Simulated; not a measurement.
# K2C: a trial structure relaxed, part 3 of 3

The task: take a trial cell of K2C to zero force and stress.

DFT PBE, scalar-relativistic, plane waves, PAW.

## (5) Second relaxation, mesh chosen anew

The input, input.yaml:

```yaml
crystal:
  lattice:
    - [5.096713438, 3.1e-09, 0.0]
    - [-2.5483567217, 4.4138833115, 0.0]
    - [0.0, 0.0, 5.8781566846]
  atoms:
    - { symbol: K, position: [0.3333333333, 0.6666666667, -0.0416819954] }
    - { symbol: K, position: [0.6666666667, 0.3333333333, 0.4583407239] }
    - { symbol: C, position: [0.3333333333, 0.6666666667, 0.4583412715], spin: 2.02 }
basis:
  ecutwfc: 420
kpoints:
  mp_grid: { grid: [12, 12, 8] }
hamiltonian:
  xc: pbe
scf:
  occupations: { method: gaussian, width: 0.1 }
output:
  forces: true
  stress: true
  eigenvalues: true
  populations: true
  write_density: true
  write_potential: true
  elf: true
  volumetric_format: npy
magnetization:
  spin_polarized: true
relax:
  adjacent_minimum: "off"
  f_tol: 0.01
  max_steps: 80
  cell: { stress_tol: 0.05 }
```

Launch:

```
dft run input.yaml --threads 1 --pin off --max-ram 2048MiB --backend cpu --events-out ev --progress --plain --runs-dir out
```

Standard output:

```text
Warning: RAYON_NUM_THREADS=1 ignored (pool sized by the plan → 1); use --threads N
Engine: dft, x86_64-unknown-linux-gnu
Pseudopotentials: kind: paw
Pseudopotential: K, paw, valence charge 9, recommended cutoff 420 eV (normal), K.paw
Pseudopotential: C, paw, valence charge 4, recommended cutoff 420 eV (normal), C.paw
Functional definition: PBE
  parameter kappa = 0.804
  parameter beta = 0.06672455060314922
  exchange = pbe_x(kappa = kappa, mu = beta*pi^2/3)
  correlation = pbe_c(beta = beta)
Crystal: 3 atoms, lattice volume = 132.237 Å³
Basis set: ecut = 420 eV, 2605 PW (Γ), exchange–correlation on 72×72×80 points (8 copies of the dense FFT grid, shifted against one another)
Bands: 17, of which v1, the nominal top of the filled ones, is band 11 counted from 1 (10 counted from 0)
Symmetry: 6 space group operations
Space group: P3m1 (ITA 156), of the structure as read, at distance tolerance 5.1e-5 Å
Magnetic group: BNS 156.49 (UNI 1279), of the structure as read, at distance tolerance 5.1e-5 Å
k-points: 131 of 1152 (time reversal used)
Non-local potential: K, projectors of the file, l = 0: 3, l = 1: 2, l = 2: 2
Non-local potential: C, projectors of the file, l = 0: 2, l = 1: 2, l = 2: 1
PAW form: soft (Blöchl's): semilocal exchange-correlation on the pseudo side does not see the compensation charge
PAW one-centre angular grid: K, 110 points (default); XC on 64 Gauss nodes
PAW one-centre angular grid: C, 110 points (default); XC on 64 Gauss nodes
Initial density: superposition of atomic densities (chi_scale 0.1, normalization cell, long waves kept (reshape's long-wave potential 0.03 eV rms))
Starting moments: Σ|m| = 2.02 μB on 1 of 3 sites
Initial wavefunctions: pseudopotential atomic-orbital guess
Functional: x = pbe(κ = 0.804, μ = 0.2195149727645171), c = pbe(β = 0.06672455060314922)
SCF iter   1: F=—  HF=-3322.162036 eV  |F-HF|=—  |Δ(HF+E_count)|=         —  Δρ=9.64e-3 (↑9.64e-3 ↓6.04e-3)  dr2=8.64e-1  dr2_m=1.83e-2  M=2.039 μB ∫|m|=2.359 μB  β_m=1.00  ethr=3.10e-3  ⟨swp⟩=6.7  Hψ=25754  notcnv=0
preconditioner: auto → Kerker (q_TF=auto, 2.023 Å⁻¹)  [metal: Δε(μ)=0.004 eV  Ē_g=5.253 eV  σ=0.100 eV  W_gap=0.02  n_scr=20 (ndim 8)  ℏωp=7.2 eV  f_vac=0.000  D(μ)=2.32/eV (n_scr^D=20)]
spin=Collinear: Kerker preconditioning applied to the charge; magnetization (m = ρ↑ − ρ↓) channel mixes plain (no charge-response kernel on spin).
SCF iter   2: F=—  HF=-3322.106548 eV  |F-HF|=—  |Δ(HF+E_count)|=   5.55e-2  Δρ=6.36e-3 (↑6.36e-3 ↓3.96e-3)  dr2=4.25e-1  dr2_m=4.12e-3  M=2.032 μB ∫|m|=2.454 μB  β_m=1.00  ethr=3.10e-3  ⟨swp⟩=2.0  Hψ=7531  notcnv=0  defer=311
SCF iter   3: F=—  HF=-3322.044994 eV  |F-HF|=—  |Δ(HF+E_count)|=   6.16e-2  Δρ=3.49e-3 (↑3.49e-3 ↓2.47e-3)  dr2=7.91e-2  dr2_m=1.92e-3  M=2.066 μB ∫|m|=2.563 μB  β_m=1.00  ethr=1.93e-3  ⟨swp⟩=2.7  Hψ=6867  notcnv=0  defer=390
SCF iter   4: F=—  HF=-3322.045653 eV  |F-HF|=—  |Δ(HF+E_count)|=   6.59e-4  Δρ=1.55e-3 (↑1.54e-3 ↓1.55e-3)  dr2=1.35e-2  dr2_m=7.17e-4  M=2.077 μB ∫|m|=2.633 μB  β_m=1.00  ethr=3.60e-4  ⟨swp⟩=2.8  Hψ=7890  notcnv=0  defer=377
SCF iter   5: F=—  HF=-3322.050592 eV  |F-HF|=—  |Δ(HF+E_count)|=   4.94e-3  Δρ=1.15e-3 (↑1.15e-3 ↓7.96e-4)  dr2=4.61e-3  dr2_m=2.46e-4  M=2.077 μB ∫|m|=2.664 μB  β_m=1.00  ethr=6.13e-5  ⟨swp⟩=2.0  Hψ=5629  notcnv=0  defer=375
SCF iter   6: F=—  HF=-3322.054076 eV  |F-HF|=—  |Δ(HF+E_count)|=   3.48e-3  Δρ=4.00e-4 (↑4.00e-4 ↓3.33e-4)  dr2=8.05e-4  dr2_m=3.04e-5  M=2.077 μB ∫|m|=2.676 μB  β_m=0.30  ethr=2.09e-5  ⟨swp⟩=3.0  Hψ=7683  notcnv=0  defer=375
Mixer restart at iter 6: flushing history
spin-set hold released at iteration 6 (site moments contracting): the magnetisation degrees of freedom join the quasi-Newton model from the next iteration; the mixer history was flushed
SCF iter   7: F=—  HF=-3322.055472 eV  |F-HF|=—  |Δ(HF+E_count)|=   1.40e-3  Δρ=3.08e-4 (↑3.08e-4 ↓2.65e-4)  dr2=5.95e-4  dr2_m=1.77e-5  M=2.076 μB ∫|m|=2.678 μB  β_m=0.65  ethr=3.66e-6  ⟨swp⟩=1.1  Hψ=4140  notcnv=0  defer=375
SCF iter   8: F=—  HF=-3322.057218 eV  |F-HF|=—  |Δ(HF+E_count)|=   1.75e-3  Δρ=9.23e-5 (↑8.38e-5 ↓9.23e-5)  dr2=1.42e-4  dr2_m=5.29e-7  M=2.075 μB ∫|m|=2.685 μB  β_m=0.82  ethr=2.71e-6  ⟨swp⟩=2.1  Hψ=5562  notcnv=0  defer=375
SCF iter   9: F=—  HF=-3322.057341 eV  |F-HF|=—  |Δ(HF+E_count)|=   1.23e-4  Δρ=3.27e-5 (↑3.27e-5 ↓3.14e-5)  dr2=1.65e-5  dr2_m=1.69e-7  M=2.074 μB ∫|m|=2.687 μB  β_m=0.91  ethr=6.44e-7  ⟨swp⟩=2.0  Hψ=5064  notcnv=0  defer=375
SCF iter  10: F=—  HF=-3322.057354 eV  |F-HF|=—  |Δ(HF+E_count)|=   1.34e-5  Δρ=1.71e-5 (↑1.47e-5 ↓1.71e-5)  dr2=3.33e-6  dr2_m=6.01e-8  M=2.074 μB ∫|m|=2.687 μB  β_m=0.96  ethr=7.50e-8  ⟨swp⟩=2.0  Hψ=6352  notcnv=0  defer=373
SCF iter  11: F=—  HF=-3322.057358 eV  |F-HF|=—  |Δ(HF+E_count)|=   3.54e-6  Δρ=1.31e-5 (↑1.31e-5 ↓6.80e-6)  dr2=1.18e-6  dr2_m=2.17e-8  M=2.074 μB ∫|m|=2.686 μB  β_m=0.86  ethr=1.52e-8  ⟨swp⟩=2.0  Hψ=5546  notcnv=0  defer=374
SCF iter  12: F=—  HF=-3322.057358 eV  |F-HF|=—  |Δ(HF+E_count)|=   1.08e-8  Δρ=3.51e-6 (↑3.28e-6 ↓3.51e-6)  dr2=2.45e-7  dr2_m=6.10e-10  M=2.074 μB ∫|m|=2.686 μB  β_m=0.93  ethr=5.35e-9  ⟨swp⟩=2.0  Hψ=4754  notcnv=0  defer=374
SCF iter  13: F=-3322.057358 eV  HF=-3322.057358 eV  |F-HF|=8.24e-9  |Δ(HF+E_count)|=   7.90e-8  Δρ=1.42e-6 (↑1.42e-6 ↓1.17e-6)  dr2=2.86e-8  dr2_m=3.40e-10  M=2.074 μB ∫|m|=2.686 μB  ethr=4.55e-10  ⟨swp⟩=13.9  Hψ=30952  notcnv=0
SCF 1 converged in 13 iterations: F = -3322.057358 eV  dr2 = 2.86e-8
relax step   1: F+E_penalty+E_count = -3322.05735780 eV  Δ(F+E_penalty+E_count) = +0.000e0 eV  max|allowed force component| = 2.936e-4 eV/Å  Δτ_max = 0.0000 Å  P = +0.013 GPa  Ω = 132.237 Å³  (13 SCF iters, dr2 threshold 1.00e-7 eV, accepted)
Initial density: handed on by an earlier stage of this run
Starting moments: Σ|m| = 2.02 μB on 1 of 3 sites; this step starts from the density that it was given
Initial wavefunctions: pseudopotential atomic-orbital guess (no wavefunctions were taken with the density)
iter 1 solved again at ethr=1.37e-7 eV; its pass at ethr=3.10e-3 eV (dr2=3.01e-5 eV) is discarded
SCF iter   1: F=—  HF=-3322.057358 eV  |F-HF|=—  |Δ(HF+E_count)|=         —  Δρ=1.42e-6 (↑1.42e-6 ↓1.20e-6)  dr2=2.91e-8  dr2_m=3.39e-10  M=2.074 μB ∫|m|=2.686 μB  β_m=0.30  ethr=1.37e-7  ⟨swp⟩=3.1  Hψ=38842  notcnv=0
preconditioner: auto → Kerker (q_TF=auto, 2.023 Å⁻¹)  [metal: Δε(μ)=0.011 eV  Ē_g=5.069 eV  σ=0.100 eV  W_gap=0.06  n_scr=20 (ndim 8)  ℏωp=7.2 eV  f_vac=0.020  D(μ)=1.29/eV (n_scr^D=2)]
spin=Collinear: Kerker preconditioning applied to the charge; magnetization (m = ρ↑ − ρ↓) channel mixes plain (no charge-response kernel on spin).
SCF iter   2: F=—  HF=-3322.057358 eV  |F-HF|=—  |Δ(HF+E_count)|=   5.57e-7  Δρ=1.13e-6 (↑1.13e-6 ↓9.93e-7)  dr2=2.06e-8  dr2_m=2.20e-10  M=2.074 μB ∫|m|=2.686 μB  β_m=0.65  ethr=1.32e-10  ⟨swp⟩=2.0  Hψ=7014  notcnv=0
SCF iter   3: F=—  HF=-3322.057358 eV  |F-HF|=—  |Δ(HF+E_count)|=   1.64e-8  Δρ=5.54e-7 (↑5.54e-7 ↓5.17e-7)  dr2=3.37e-9  dr2_m=3.72e-11  M=2.074 μB ∫|m|=2.686 μB  β_m=0.66  ethr=9.37e-11  ⟨swp⟩=2.1  Hψ=5787  notcnv=0
SCF iter   4: F=—  HF=-3322.057358 eV  |F-HF|=—  |Δ(HF+E_count)|=  1.14e-10  Δρ=3.55e-7 (↑3.55e-7 ↓3.03e-7)  dr2=3.74e-10  dr2_m=1.19e-11  M=2.074 μB ∫|m|=2.686 μB  β_m=0.83  ethr=1.53e-11  ⟨swp⟩=2.1  Hψ=5591  notcnv=0
SCF iter   5: F=—  HF=-3322.057358 eV  |F-HF|=—  |Δ(HF+E_count)|=  6.29e-10  Δρ=9.57e-8 (↑9.57e-8 ↓8.92e-8)  dr2=4.00e-11  dr2_m=3.77e-13  M=2.074 μB ∫|m|=2.686 μB  β_m=0.89  ethr=1.70e-12  ⟨swp⟩=2.0  Hψ=6347  notcnv=0
SCF iter   6: F=-3322.057358 eV  HF=-3322.057358 eV  |F-HF|=1.46e-11  |Δ(HF+E_count)|=  5.50e-11  Δρ=3.85e-8 (↑3.85e-8 ↓3.21e-8)  dr2=1.33e-11  dr2_m=8.62e-14  M=2.074 μB ∫|m|=2.686 μB  ethr=1.00e-12  ⟨swp⟩=5.0  Hψ=15155  notcnv=0
SCF 2 converged in 6 iterations: F = -3322.057358 eV  dr2 = 1.33e-11
relax step   2: F+E_penalty+E_count = -3322.05735782 eV  Δ(F+E_penalty+E_count) = -1.667e-8 eV  max|allowed force component| = 2.944e-4 eV/Å  Δτ_max = 0.0000 Å  P = +0.013 GPa  Ω = 132.237 Å³  stress off target by 1.89e-2 GPa  SCF on the basis re-selected at this cell (its energy is not comparable with the rows above)  (6 SCF iters)
basis re-selected at this cell: Δ(F+E_penalty+E_count) = -1.667e-8 eV, ΔP = -0.000 GPa vs the last step (what re-selecting the basis moved, of the pressure what is left beyond the Pulay correction that the steps carried, after the strain that the cell walked since its last selection, with what the two solves' SCF thresholds leave and, on support functions, any second-order correction that the steps lacked; it is no measure of the basis error at this ecutwfc). This SCF's stress stands 1.89e-2 GPa from its target on what of the cell is left free (relax.cell.stress_tol is 5.00e-2 GPa) and its largest allowed force component is 2.94e-4 eV/Å (relax.f_tol is 1.00e-2 eV/Å): within both
SCF converged after 6 iterations
Magnetization: 2.0742 μB (12.0371 up, 9.9629 down)
Absolute magnetization: 2.6868 μB (∫|ρ↑−ρ↓|, with the PAW one-centre terms)
Spin contamination: 0.2770 ħ² per cell (⟨S²⟩ above its minimum at these occupations)
Per-site moments (μB) at R_I (Å): [(0.012531283922308551, 1.2123134000241973), (0.04132490700939352, 1.213817911098761), (1.8317851960862643, 1.2123134000241973)]
Free energy (F): -3322.057358 eV
Harris-Foulkes:  -3322.057358 eV  (|F-HF|=1.46e-11)
Internal energy: -3322.050902 eV  (E = F + TS)
E sigma→0 (E₀):  -3322.054130 eV
Entropy (-TS):   -0.006456 eV (-2.152 meV/atom)
Fermi energy:    2.220721 eV
--- Per-component energies (eV) ---
  E_band       = -273.760143
  E_kinetic    = 586.892857
  E_local      = -1596.595217  (includes V_loc(G=0)·N_el)
  E_nonlocal   = 53.869432
  E_hartree    = 564.765238
  E_xc         = -314.850499
  E_vxc        = -384.474619  (∫ρ·V_xc dr)
  E_paw        = -1661.679627  (= ΣΔE_a)
  E_vpaw       = -62.983037  (= ΣTr[D̂ρ^β])
  E_aug_tail   = -0.000003  (compensation charges beyond the density's cutoff)
  E_ewald      = -954.453083
  E_smearing   = -0.006456  (= −TS)
  E_closure    = -0.000000  (closes the sum)
  Σ components = -3322.057358   (vs F -3322.057358, Δ=0.00e0)
--- Forces (eV/Å), atoms counted from 1 ---
  atom   1  K      0.00000000     0.00000000     0.00029412
  atom   2  K      0.00000000     0.00000000    -0.00009782
  atom   3  C     -0.00000000    -0.00000000    -0.00019712
  max |Σ_I F_I| component: 8.16e-7 eV/Å
--- Stress (GPa, compression-positive) ---
        0.018911      -0.000000       0.000000
       -0.000000       0.018911      -0.000000
        0.000000      -0.000000      -0.000044
  P = ⅓ Tr σ = 0.0126 GPa (0.126 kbar)
--- Band table (eV; the first three rows and the last of 262) ---
  k-point 0 ↑: bands = ["-29.2582", "-28.7391", "-12.7989", "-12.7989", "-12.6978", "-12.3262", "-12.1953", "-12.1953", "-7.3657", "0.9262", "0.9262", "1.0000", "1.7681", "6.2955", "6.5048", "6.5048", "6.7896"]
  k-point 1 ↑: bands = ["-29.2581", "-28.7392", "-12.7986", "-12.7986", "-12.6993", "-12.3300", "-12.1956", "-12.1956", "-7.3430", "0.8380", "0.9178", "0.9178", "1.9356", "5.8092", "6.4527", "6.4527", "7.0390"]
  k-point 2 ↑: bands = ["-29.2580", "-28.7392", "-12.7978", "-12.7978", "-12.7030", "-12.3390", "-12.1962", "-12.1962", "-7.2876", "0.5499", "0.8976", "0.8976", "2.2753", "5.0807", "6.3610", "6.3610", "7.3272"]
  k-point 130 ↓: bands = ["-29.2509", "-28.7040", "-12.8380", "-12.8279", "-12.6644", "-12.3341", "-12.1680", "-12.1670", "-4.4442", "2.2779", "2.5732", "2.7114", "3.6362", "3.6572", "5.9427", "6.1945", "6.2966"]
--- Relaxed structure (1 steps of the walk, 1 accepted, 1 SCFs on fresh bases) ---
  F+E_penalty+E_count = -3322.05735782 eV   max|allowed force component| = 2.944e-4 eV/Å   (the final SCF, on the basis selected at the relaxed cell)
  cell:  # Å, volume = 132.2368 Å³
    - [5.096713437961015, 3.1088455974653663e-9, 0.0]
    - [-2.548356721672847, 4.413883311529339, 0.0]
    - [0.0, 0.0, 5.8781566846]
  atoms:
    - { symbol: K, position: [0.3333333333333333, 0.6666666666666666, -0.0416819954] }
    - { symbol: K, position: [0.6666666666666665, 0.3333333333333333, 0.45834072389999997] }
    - { symbol: C, position: [0.3333333333333333, 0.6666666666666666, 0.4583412715] }
--- Löwdin populations: 3 sites ---
  site symbol       q [e]    m [muB]
     0      K      8.5155    -0.2344
     1      K      8.4182    -0.1066
     2      C      4.9231     2.4017
  spilling = 0.006507 (of n_electrons = 22.000000)
```

Run time: 66 s. Hardware: 1 thread of Intel Xeon 6975P-C (Granite Rapids), shared host; peak memory 0.81 GiB.

Step by step:

```csv
step,E - E(step 1) (eV/cell),largest force component (eV/Å),pressure (GPa),volume (Å³)
1,0.0000,0.0003,0.01,132.24
2,0.0000,0.0003,0.01,132.24
```

Step 1 is the start. Step 2 repeats the geometry before it on a plane-wave basis chosen anew for that cell, so its energy need not be comparable with the rows above.

|  | before | after | change |
| --- | --- | --- | --- |
| a (Å) | 5.097 | 5.097 | 0.0 % |
| b (Å) | 5.097 | 5.097 | 0.0 % |
| c (Å) | 5.878 | 5.878 | 0.0 % |
| volume (Å³/atom) | 44.08 | 44.08 | 0.0 % |
| shortest distance (Å) | 2.939 | 2.939 | 0.0 % |
| space group (0.01 Å) | P-6m2 | P-6m2 | same |

Site by site:

```
atom  moment in the atom's sphere (μB)  Löwdin electrons
  K1                              0.01              8.52
  K2                              0.04              8.42
  C3                              1.83              4.92
```

Density in a lattice plane of the grid's cell (edges 5.10 and 5.88 Å, at 0.667 of the third edge), which holds K and C.

Values in e/Å³, 12 rows by 10 columns:
```
0.02 0.15 1.58 3.96 3.49 0.76 0.07 0.01 0.01 0.01
0.02 0.06 0.43 1.35 1.07 0.22 0.03 0.01 0.01 0.01
0.01 0.03 0.08 0.16 0.14 0.06 0.02 0.01 0.01 0.01
0.02 0.04 0.09 0.15 0.14 0.07 0.03 0.02 0.01 0.01
0.03 0.09 0.30 0.66 0.56 0.20 0.06 0.03 0.02 0.02
0.04 0.15 0.72 1.57 1.40 0.42 0.09 0.04 0.04 0.04
0.04 0.15 0.71 1.53 1.37 0.42 0.09 0.04 0.04 0.04
0.03 0.09 0.30 0.64 0.54 0.20 0.06 0.03 0.02 0.02
0.02 0.04 0.10 0.16 0.14 0.07 0.03 0.02 0.01 0.01
0.01 0.03 0.07 0.14 0.12 0.05 0.02 0.01 0.01 0.01
0.02 0.06 0.46 1.42 1.13 0.23 0.04 0.01 0.01 0.01
0.02 0.16 1.61 4.05 3.56 0.78 0.07 0.01 0.01 0.01
```
Columns run along the first of these edges and rows up along the second, over one cell in 10 and 12 even steps from the bottom left corner. Atoms in the plane (fractional): K at (0.33, 0.96), C at (0.33, 0.46).

ELF in the same plane.

Values, 12 rows by 10 columns:
```
0.03 0.40 0.86 0.75 0.82 0.82 0.17 0.06 0.39 0.26
0.03 0.12 0.68 0.86 0.84 0.50 0.05 0.07 0.34 0.25
0.07 0.04 0.07 0.16 0.13 0.05 0.05 0.09 0.13 0.13
0.10 0.30 0.43 0.47 0.46 0.40 0.23 0.06 0.02 0.03
0.08 0.58 0.83 0.86 0.86 0.79 0.40 0.05 0.02 0.02
0.07 0.68 0.86 0.46 0.67 0.86 0.46 0.05 0.05 0.04
0.07 0.68 0.86 0.47 0.66 0.85 0.46 0.05 0.05 0.04
0.08 0.59 0.83 0.87 0.87 0.79 0.40 0.05 0.02 0.02
0.10 0.30 0.42 0.47 0.46 0.40 0.23 0.06 0.03 0.03
0.07 0.04 0.06 0.11 0.09 0.04 0.04 0.10 0.12 0.12
0.03 0.13 0.65 0.85 0.82 0.48 0.05 0.07 0.33 0.25
0.03 0.40 0.87 0.75 0.82 0.82 0.18 0.06 0.40 0.26
```
Columns run along the first of these edges and rows up along the second, over one cell in 10 and 12 even steps from the bottom left corner. Atoms in the plane (fractional): K at (0.33, 0.96), C at (0.33, 0.46).

Both are smooth fields of the valence electrons: close to the nuclei they are not physical.

Spin density (up less down) in a lattice plane of the grid's cell (edges 5.10 and 5.88 Å, at 0.667 of the third edge), which holds K and C.

Values in e/Å³, 12 rows by 10 columns:
```
-0.01  0.00  0.00  0.01  0.00  0.00  0.00 -0.01 -0.01 -0.01
 0.00  0.00  0.00  0.01  0.00  0.00  0.00 -0.01 -0.01 -0.01
 0.00  0.00  0.01  0.01  0.01  0.01  0.00  0.00  0.00  0.00
 0.00  0.02  0.04  0.06  0.06  0.03  0.01  0.00  0.00  0.00
 0.01  0.04  0.13  0.27  0.23  0.09  0.03  0.01  0.00  0.00
 0.02  0.07  0.33  0.81  0.68  0.20  0.05  0.01  0.00  0.00
 0.02  0.07  0.32  0.80  0.67  0.19  0.05  0.01  0.00  0.00
 0.01  0.04  0.13  0.26  0.23  0.09  0.03  0.01  0.00  0.00
 0.00  0.02  0.04  0.06  0.06  0.03  0.01  0.00  0.00  0.00
 0.00  0.00  0.01  0.01  0.01  0.01  0.00  0.00  0.00  0.00
 0.00  0.00  0.00  0.01  0.01  0.00  0.00 -0.01 -0.01 -0.01
-0.01  0.00  0.00  0.01  0.01  0.00  0.00 -0.01 -0.01 -0.01
```
Columns run along the first of these edges and rows up along the second, over one cell in 10 and 12 even steps from the bottom left corner. Atoms in the plane (fractional): K at (0.33, 0.96), C at (0.33, 0.46).

Outside the cores ELF peaks at 0.87 in the shell around C, 0.8 Å from C.

## (6) Summary of results

This closing draws on all 3 parts. Changes of volume or cell count from the first structure of part 1.

| quantity | value |
| --- | --- |
| symmetry at the end (tolerance 0.05 Å) | space group P-6m2 (No. 187) |
| conventional cell | a = 5.097 Å, b = 5.097 Å, c = 5.878 Å, α = 90.00°, β = 90.00°, γ = 120.00° |
| volume | 44.08 Å³/atom |
| energy over the elements | +1.49 eV/atom |
| gap on the mesh | none (metal) |
| total moment | 2.07 μB/cell |

What this shows: The symmetry goes from space group P3m1 (No. 156) to space group P-6m2 (No. 187), and the volume per atom shrinks by 8.5 % from the first guess. The formation energy is positive, so the separate elements lie lower. No finished test with a distortion of lower symmetry is shown, so the end may be a saddle point. Other magnetic orders were not searched.
